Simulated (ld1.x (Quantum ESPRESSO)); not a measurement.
# Cu: generating and testing a PAW potential, part 2 of 2

Task: generate the file, and judge it by its errors in other configurations, its logarithmic derivatives, its ghosts and its cutoff.

ld1.x (Quantum ESPRESSO) 7.5; PBEsol, scalar-relativistic. Earlier steps stand in the parts before.

## 3. Testing the new file in other configurations

Cu.test.in reads:

```
 &input
   title='Cu', zed=29., rel=1, dft='PBESOL', iswitch=2,
   config='[Ar] 3d10 4s1 4p0'
 /
 &test
   file_pseudo='Cu.UPF', nconf=8,
   configts(1)='3s2 3p6 3d10 4s1 4p0',
   configts(2)='3s2 3p6 3d10 4s0 4p0',
   configts(3)='3s2 3p6 3d9 4s0 4p0',
   configts(4)='3s2 3p6 3d8 4s0 4p0',
   configts(5)='3s2 3p6 3d7 4s0 4p0',
   configts(6)='3s2 3p6 3d9 4s1 4p1',
   configts(7)='3s1 3p6 3d10 4s1 4p0',
   configts(8)='3s2 3p6 3d9 4s1 4p0'
 /
```

Command:

```console
ld1.x < Cu.test.in > Cu.test.out
```

Cu.test.out, the pseudopotential blocks, each with the warnings that came before it:

```text
     ---------------------- Testing the pseudopotential ----------------------

     Cu
     scalar relativistic calculation

     atomic number is 29.00   valence charge is 19.00
     dft =SLA  PW   PSX  PSC   lsd =0 sic =0 latt =0  beta=0.20 tr2=1.0E-14
     mesh =1199 r(mesh) = 100.25372 xmin = -7.00 dx = 0.01250

     n l     nl             e AE (Ry)        e PS (Ry)    De AE-PS (Ry)
     1 0     3S   1( 2.00)       -8.40851       -8.40856        0.00005
     2 1     3P   1( 6.00)       -5.29178       -5.29182        0.00004
     3 2     3D   1(10.00)       -0.37181       -0.37185        0.00003
     2 0     4S   1( 1.00)       -0.33866       -0.33868        0.00003
     3 1     4P   1( 0.00)       -0.04672       -0.04676        0.00004

     eps = 7.7E-15  iter = 12

     Etot =   -3306.982469 Ry,   -1653.491235 Ha,  -44993.788637 eV
     Etotps =  -483.871066 Ry,    -241.935533 Ha,   -6583.401229 eV

     Ekin =     438.539221 Ry,     219.269611 Ha,    5966.630069 eV
     Encl =   -1143.342830 Ry,    -571.671415 Ha,  -15555.971684 eV
     Ehrt =     353.233697 Ry,     176.616848 Ha,    4805.989277 eV
     Ecxc =    -132.301153 Ry,     -66.150577 Ha,   -1800.048892 eV
     (Ecc =      -0.295915 Ry,      -0.147958 Ha,      -4.026131 eV)

     ---------------------- End of pseudopotential test ----------------------

     Warning: n=1, l=0 expected 0 nodes, found 1
     Warning: n=2, l=1 expected 0 nodes, found 1
     ---------------------- Testing the pseudopotential ----------------------

     Cu
     scalar relativistic calculation

     atomic number is 29.00   valence charge is 19.00
     dft =SLA  PW   PSX  PSC   lsd =0 sic =0 latt =0  beta=0.20 tr2=1.0E-14
     mesh =1199 r(mesh) = 100.25372 xmin = -7.00 dx = 0.01250

     n l     nl             e AE (Ry)        e PS (Ry)    De AE-PS (Ry)
     1 0     3S   1( 2.00)       -9.03905       -9.03907        0.00002
     2 1     3P   1( 6.00)       -5.92482       -5.92478       -0.00004
     3 2     3D   1(10.00)       -1.00265       -1.00268        0.00002
     2 0     4S   1( 0.00)       -0.86543       -0.86571        0.00028
     3 1     4P   1( 0.00)       -0.46986       -0.46999        0.00014

     eps = 5.9E-15  iter = 20

     Etot =   -3306.386894 Ry,   -1653.193447 Ha,  -44985.685430 eV
     Etotps =  -483.275309 Ry,    -241.637654 Ha,   -6575.295547 eV
     dEtot_ae =       0.595575 Ry
     dEtot_ps =       0.595757 Ry,   Delta E=      -0.000182 Ry

     Ekin =     437.991655 Ry,     218.995827 Ha,    5959.180048 eV
     Encl =   -1130.775648 Ry,    -565.387824 Ha,  -15384.986458 eV
     Ehrt =     341.514043 Ry,     170.757022 Ha,    4646.535271 eV
     Ecxc =    -132.005359 Ry,     -66.002680 Ha,   -1796.024408 eV
     (Ecc =      -0.295915 Ry,      -0.147958 Ha,      -4.026131 eV)

     ---------------------- End of pseudopotential test ----------------------

     Warning: n=3, l=2 expected 0 nodes, found 1
     ---------------------- Testing the pseudopotential ----------------------

     Cu
     scalar relativistic calculation

     atomic number is 29.00   valence charge is 19.00
     dft =SLA  PW   PSX  PSC   lsd =0 sic =0 latt =0  beta=0.20 tr2=1.0E-14
     mesh =1199 r(mesh) = 100.25372 xmin = -7.00 dx = 0.01250

     n l     nl             e AE (Ry)        e PS (Ry)    De AE-PS (Ry)
     1 0     3S   1( 2.00)      -10.28562      -10.28456       -0.00106
     2 1     3P   1( 6.00)       -7.16131       -7.16065       -0.00066
     3 2     3D   1( 9.00)       -2.17590       -2.17532       -0.00059
     2 0     4S   1( 0.00)       -1.62772       -1.62780        0.00008
     3 1     4P   1( 0.00)       -1.11166       -1.11177        0.00011

     eps = 7.6E-15  iter = 14

     Etot =   -3304.820424 Ry,   -1652.410212 Ha,  -44964.372515 eV
     Etotps =  -481.708999 Ry,    -240.854499 Ha,   -6553.984811 eV
     dEtot_ae =       2.162045 Ry
     dEtot_ps =       2.162067 Ry,   Delta E=      -0.000022 Ry

     Ekin =     436.781843 Ry,     218.390921 Ha,    5942.719716 eV
     Encl =   -1107.653241 Ry,    -553.826621 Ha,  -15070.390088 eV
     Ehrt =     320.157951 Ry,     160.078976 Ha,    4355.970836 eV
     Ecxc =    -130.995552 Ry,     -65.497776 Ha,   -1782.285276 eV
     (Ecc =      -0.295915 Ry,      -0.147958 Ha,      -4.026131 eV)

     ---------------------- End of pseudopotential test ----------------------

     BEWARE! Errors in PS-KS equations
     Warning: n=2, l=0 expected 1 nodes, found 4
     Warning: n=3, l=1 expected 1 nodes, found 4
     ---------------------- Testing the pseudopotential ----------------------

     Cu
     scalar relativistic calculation

     atomic number is 29.00   valence charge is 19.00
     dft =SLA  PW   PSX  PSC   lsd =0 sic =0 latt =0  beta=0.20 tr2=1.0E-14
     mesh =1199 r(mesh) = 100.25372 xmin = -7.00 dx = 0.01250

     n l     nl             e AE (Ry)        e PS (Ry)    De AE-PS (Ry)
     1 0     3S   1( 2.00)      -11.78484      -15.77342        3.98858  !
     2 1     3P   1( 6.00)       -8.64464       -9.04646        0.40182  !
     3 2     3D   1( 8.00)       -3.59268       -3.59268        0.00000
     2 0     4S   1( 0.00)       -2.51736       -2.51736        0.00000
     3 1     4P   1( 0.00)       -1.89446       -1.89446        0.00000

     eps = 2.4E-23  iter =  7

     Etot =   -3301.954541 Ry,   -1650.977271 Ha,  -44925.380194 eV
     Etotps =  -203.026133 Ry,    -101.513066 Ha,   -2762.311255 eV
     dEtot_ae =       5.027928 Ry
     dEtot_ps =     280.844933 Ry,   Delta E=    -275.817005 Ry

     Ekin =    -114.567022 Ry,     -57.283511 Ha,   -1558.763737 eV
     Encl =       0.000000 Ry,       0.000000 Ha,       0.000000 eV
     Ehrt =       0.000000 Ry,       0.000000 Ha,       0.000000 eV
     Ecxc =     -88.459111 Ry,     -44.229556 Ha,   -1203.547518 eV
     (Ecc =      -0.295915 Ry,      -0.147958 Ha,      -4.026131 eV)

     ---------------------- End of pseudopotential test ----------------------

     BEWARE! Errors in PS-KS equations
     ---------------------- Testing the pseudopotential ----------------------

     Cu
     scalar relativistic calculation

     atomic number is 29.00   valence charge is 19.00
     dft =SLA  PW   PSX  PSC   lsd =0 sic =0 latt =0  beta=0.20 tr2=1.0E-14
     mesh =1199 r(mesh) = 100.25372 xmin = -7.00 dx = 0.01250

     n l     nl             e AE (Ry)        e PS (Ry)    De AE-PS (Ry)
     1 0     3S   1( 2.00)      -13.48256      -17.26714        3.78457  !
     2 1     3P   1( 6.00)      -10.32258      -14.04980        3.72722  !
     3 2     3D   1( 7.00)       -5.21100       -5.21100        0.00000
     2 0     4S   1( 0.00)       -3.51383       -3.51383        0.00000
     3 1     4P   1( 0.00)       -2.79501       -2.79501        0.00000

     eps = 2.3E-25  iter =  6

     Etot =   -3297.568566 Ry,   -1648.784283 Ha,  -44865.705964 eV
     Etotps =  -243.769186 Ry,    -121.884593 Ha,   -3316.648737 eV
     dEtot_ae =       9.413903 Ry
     dEtot_ps =     240.101880 Ry,   Delta E=    -230.687977 Ry

     Ekin =    -155.310075 Ry,     -77.655037 Ha,   -2113.101219 eV
     Encl =       0.000000 Ry,       0.000000 Ha,       0.000000 eV
     Ehrt =       0.000000 Ry,       0.000000 Ha,       0.000000 eV
     Ecxc =     -88.459111 Ry,     -44.229556 Ha,   -1203.547518 eV
     (Ecc =      -0.295915 Ry,      -0.147958 Ha,      -4.026131 eV)

     ---------------------- End of pseudopotential test ----------------------

     ---------------------- Testing the pseudopotential ----------------------

     Cu
     scalar relativistic calculation

     atomic number is 29.00   valence charge is 19.00
     dft =SLA  PW   PSX  PSC   lsd =0 sic =0 latt =0  beta=0.20 tr2=1.0E-14
     mesh =1199 r(mesh) = 100.25372 xmin = -7.00 dx = 0.01250

     n l     nl             e AE (Ry)        e PS (Ry)    De AE-PS (Ry)
     1 0     3S   1( 2.00)       -8.95251       -8.95190       -0.00061
     2 1     3P   1( 6.00)       -5.82674       -5.82657       -0.00017
     3 2     3D   1( 9.00)       -0.85280       -0.85264       -0.00016
     2 0     4S   1( 1.00)       -0.52567       -0.52554       -0.00013
     3 1     4P   1( 1.00)       -0.15459       -0.15459       -0.00000

     eps = 7.8E-15  iter = 16

     Etot =   -3306.478046 Ry,   -1653.239023 Ha,  -44986.925617 eV
     Etotps =  -483.366704 Ry,    -241.683352 Ha,   -6576.539043 eV
     dEtot_ae =       0.504423 Ry
     dEtot_ps =       0.504361 Ry,   Delta E=       0.000061 Ry

     Ekin =     438.352317 Ry,     219.176159 Ha,    5964.087111 eV
     Encl =   -1133.958105 Ry,    -566.979052 Ha,  -15428.285990 eV
     Ehrt =     343.932151 Ry,     171.966075 Ha,    4679.435296 eV
     Ecxc =    -131.693067 Ry,     -65.846534 Ha,   -1791.775460 eV
     (Ecc =      -0.295915 Ry,      -0.147958 Ha,      -4.026131 eV)

     ---------------------- End of pseudopotential test ----------------------

     ---------------------- Testing the pseudopotential ----------------------

     Cu
     scalar relativistic calculation

     atomic number is 29.00   valence charge is 19.00
     dft =SLA  PW   PSX  PSC   lsd =0 sic =0 latt =0  beta=0.20 tr2=1.0E-14
     mesh =1199 r(mesh) = 100.25372 xmin = -7.00 dx = 0.01250

     n l     nl             e AE (Ry)        e PS (Ry)    De AE-PS (Ry)
     1 0     3S   1( 1.00)       -9.58236       -9.58071       -0.00165
     2 1     3P   1( 6.00)       -6.45491       -6.45455       -0.00036
     3 2     3D   1(10.00)       -1.45917       -1.45815       -0.00102
     2 0     4S   1( 1.00)       -1.00461       -1.00443       -0.00018
     3 1     4P   1( 0.00)       -0.56201       -0.56206        0.00005

     eps = 8.4E-15  iter = 15

     Etot =   -3298.019638 Ry,   -1649.009819 Ha,  -44871.843108 eV
     Etotps =  -474.906717 Ry,    -237.453359 Ha,   -6461.435058 eV
     dEtot_ae =       8.962831 Ry
     dEtot_ps =       8.964348 Ry,   Delta E=      -0.001517 Ry

     Ekin =     428.077451 Ry,     214.038726 Ha,    5824.290434 eV
     Encl =   -1104.663886 Ry,    -552.331943 Ha,  -15029.717835 eV
     Ehrt =     332.634799 Ry,     166.317399 Ha,    4525.726991 eV
     Ecxc =    -130.955081 Ry,     -65.477541 Ha,   -1781.734648 eV
     (Ecc =      -0.295915 Ry,      -0.147958 Ha,      -4.026131 eV)

     ---------------------- End of pseudopotential test ----------------------

     ---------------------- Testing the pseudopotential ----------------------

     Cu
     scalar relativistic calculation

     atomic number is 29.00   valence charge is 19.00
     dft =SLA  PW   PSX  PSC   lsd =0 sic =0 latt =0  beta=0.20 tr2=1.0E-14
     mesh =1199 r(mesh) = 100.25372 xmin = -7.00 dx = 0.01250

     n l     nl             e AE (Ry)        e PS (Ry)    De AE-PS (Ry)
     1 0     3S   1( 2.00)       -9.48842       -9.48779       -0.00063
     2 1     3P   1( 6.00)       -6.36327       -6.36304       -0.00023
     3 2     3D   1( 9.00)       -1.38821       -1.38800       -0.00021
     2 0     4S   1( 1.00)       -0.99845       -0.99830       -0.00015
     3 1     4P   1( 0.00)       -0.56024       -0.56022       -0.00003

     eps = 9.4E-15  iter = 17

     Etot =   -3306.129453 Ry,   -1653.064727 Ha,  -44982.182763 eV
     Etotps =  -483.018094 Ry,    -241.509047 Ha,   -6571.795966 eV
     dEtot_ae =       0.853016 Ry
     dEtot_ps =       0.852971 Ry,   Delta E=       0.000045 Ry

     Ekin =     438.017333 Ry,     219.008667 Ha,    5959.529418 eV
     Encl =   -1123.687218 Ry,    -561.843609 Ha,  -15288.543449 eV
     Ehrt =     334.067602 Ry,     167.033801 Ha,    4545.221274 eV
     Ecxc =    -131.415812 Ry,     -65.707906 Ha,   -1788.003208 eV
     (Ecc =      -0.295915 Ry,      -0.147958 Ha,      -4.026131 eV)

     ---------------------- End of pseudopotential test ----------------------
```

2 tests gave no usable energy difference (3s2 3p6 3d8 4s0 4p0; 3s2 3p6 3d7 4s0 4p0).

Excitation and ionisation energies from 3s2 3p6 3d10 4s1 4p0, with the error of the potential. A star marks tests that logged a warning.

```tsv
valence configuration	charge	ΔE all-electron (eV)	error AE − PS (meV)
3s2 3p6 3d10 4s0 4p0 *	+1	8.103	-2.5
3s2 3p6 3d9 4s0 4p0 *	+2	29.416	-0.3
3s2 3p6 3d9 4s1 4p1	0	6.863	+0.8
3s1 3p6 3d10 4s1 4p0	+1	121.946	-21
3s2 3p6 3d9 4s1 4p0	+1	11.606	+0.6
```

## 4. Scattering by logarithmic derivatives

Taken from the files of the generation run. The phase is arctan(r·u′/u) with u = r·R, unwrapped, with energies in Ry. A pole is an energy at which the radial function vanishes at the test radius. The pseudo phase is shifted by a multiple of π to meet the all-electron one at the reference energy. Levels narrower than the energy grid can be missing from the poles. The last column is the largest difference on the grid between −1 and +1 Ry.

```tsv
channel	radius (bohr)	reference (Ry)	poles AE	poles PS	window around the reference with phases within 0.05 rad (Ry)	largest difference near zero (rad)
s	1.80	-0.34	-8.34	-8.34	the whole range	0.000
p	1.80	-0.05	-5.16	-5.16	the whole range	0.000
d	1.80	-0.37	0.11	0.11	the whole range	0.000
```

Phases (rad) along the scan:

```tsv
E (Ry)	d AE	d PS	s AE	s PS
-10.00	1.400	1.400	1.367	1.367
-9.52	1.396	1.396	1.354	1.354
-9.04	1.391	1.392	1.326	1.326
-8.56	1.387	1.387	1.060	1.060
-8.08	1.382	1.382	-1.709	-1.709
-7.60	1.376	1.376	-1.756	-1.756
-7.12	1.370	1.370	-1.775	-1.775
-6.64	1.363	1.363	-1.790	-1.790
-6.16	1.355	1.356	-1.803	-1.803
-5.68	1.347	1.347	-1.817	-1.817
-5.20	1.337	1.338	-1.832	-1.832
-4.72	1.326	1.327	-1.849	-1.849
-4.24	1.313	1.313	-1.869	-1.869
-3.76	1.298	1.298	-1.892	-1.892
-3.28	1.278	1.278	-1.920	-1.920
-2.80	1.253	1.253	-1.955	-1.955
-2.32	1.217	1.218	-2.000	-2.000
-1.84	1.163	1.163	-2.060	-2.060
-1.36	1.057	1.057	-2.144	-2.144
-0.88	0.735	0.735	-2.269	-2.269
-0.40	-0.873	-0.874	-2.468	-2.468
0.08	-1.553	-1.553	-2.792	-2.792
0.56	-1.720	-1.720	-3.265	-3.265
1.04	-1.812	-1.812	-3.738	-3.738
1.52	-1.888	-1.888	-4.066	-4.066
2.00	-1.969	-1.969	-4.266	-4.266
2.48	-2.070	-2.070	-4.393	-4.393
2.96	-2.215	-2.213	-4.479	-4.479
3.44	-2.446	-2.440	-4.541	-4.541
3.92	-2.831	-2.814	-4.588	-4.588
4.40	-3.368	-3.336	-4.625	-4.625
4.88	-3.839	-3.806	-4.655	-4.655
```

## 5. Plane-wave convergence, by spherical Bessel functions

This step uses the generator's waves and projectors in a separate script. Basis: spherical Bessel functions vanishing at 20 bohr, q² up to the cutoff; potential fixed at the reference.

All-electron valence levels (Ry): 3s -8.4085, 4s -0.3387, 3p -5.2918, 4p -0.0467, 3d -0.3718. The lowest levels of each channel (Ry) by cutoff; the last column sums, over occupied levels, occupation times the distance from the level at 400 Ry. A positive value at high cutoff is not a bound level.

```tsv
cutoff (Ry)	s #1	s #2	p #1	p #2	d #1	f #1	Σ f·Δε (mRy)
8	-6.4413	-0.2031	-2.3433	-0.0019	0.0619	0.1125	26098.6
12	-7.3931	-0.2507	-3.5682	-0.0135	-0.0859	0.1125	15320.0
18	-8.0217	-0.2895	-4.5758	-0.0243	-0.2925	0.1125	5911.7
30	-8.3346	-0.3172	-5.1716	-0.0335	-0.3648	0.1125	961.1
40	-8.3979	-0.3292	-5.2615	-0.0366	-0.3713	0.1125	217.6
50	-8.4072	-0.3348	-5.2865	-0.0394	-0.3715	0.1125	42.0
60	-8.4079	-0.3372	-5.2904	-0.0420	-0.3717	0.1125	12.4
70	-8.4079	-0.3382	-5.2907	-0.0446	-0.3718	0.1125	9.1
90	-8.4084	-0.3386	-5.2914	-0.0465	-0.3718	0.1125	3.2
110	-8.4085	-0.3387	-5.2917	-0.0466	-0.3718	0.1125	0.9
140	-8.4085	-0.3387	-5.2917	-0.0466	-0.3718	0.1125	0.5
400	-8.4086	-0.3387	-5.2918	-0.0466	-0.3718	0.1125	0.0
```

The sum stays within 10 mRy from 70 Ry and within 1 mRy from 110 Ry. The sum leaves out empty levels, which can need more. Ghost test: no level below the all-electron spectrum of its channel (s, p, d, f tested).

## 6. Outcome

This closing draws on all 2 parts.

```
                                                quantity                                                 value
               cutoffs for 10 and 1 mRy, occupied levels                                      70 Ry and 110 Ry
                                            bound ghosts                                            none found
                            largest test error (AE − PS)  -21 meV, for 3s1 3p6 3d10 4s1 4p0 (2 tests unsolved)
largest phase difference near zero energy, channels read                                             0.000 rad
         lowest eigenvalue of the overlap (Bessel basis)                                             0.133 (p)
```

What this shows: By total energies transferability is good where solved: the largest error is 21 meV on 121.9 eV, for 3s1 3p6 3d10 4s1 4p0. Of the tests 2 gave no usable energy difference, which is a warning in itself. By its cutoff, 70 Ry for the looser tolerance, it is of middling hardness. No bound ghost shows below the valence levels. Near zero energy the phases of the channels with partial waves agree within 0.001 rad. These are tests on the free atom; a crystal test is still owed.

Time and hardware: the run behind this needed 2.2 s on one thread of Arm Neoverse V1. The machine was shared with other jobs, which can slow a run.
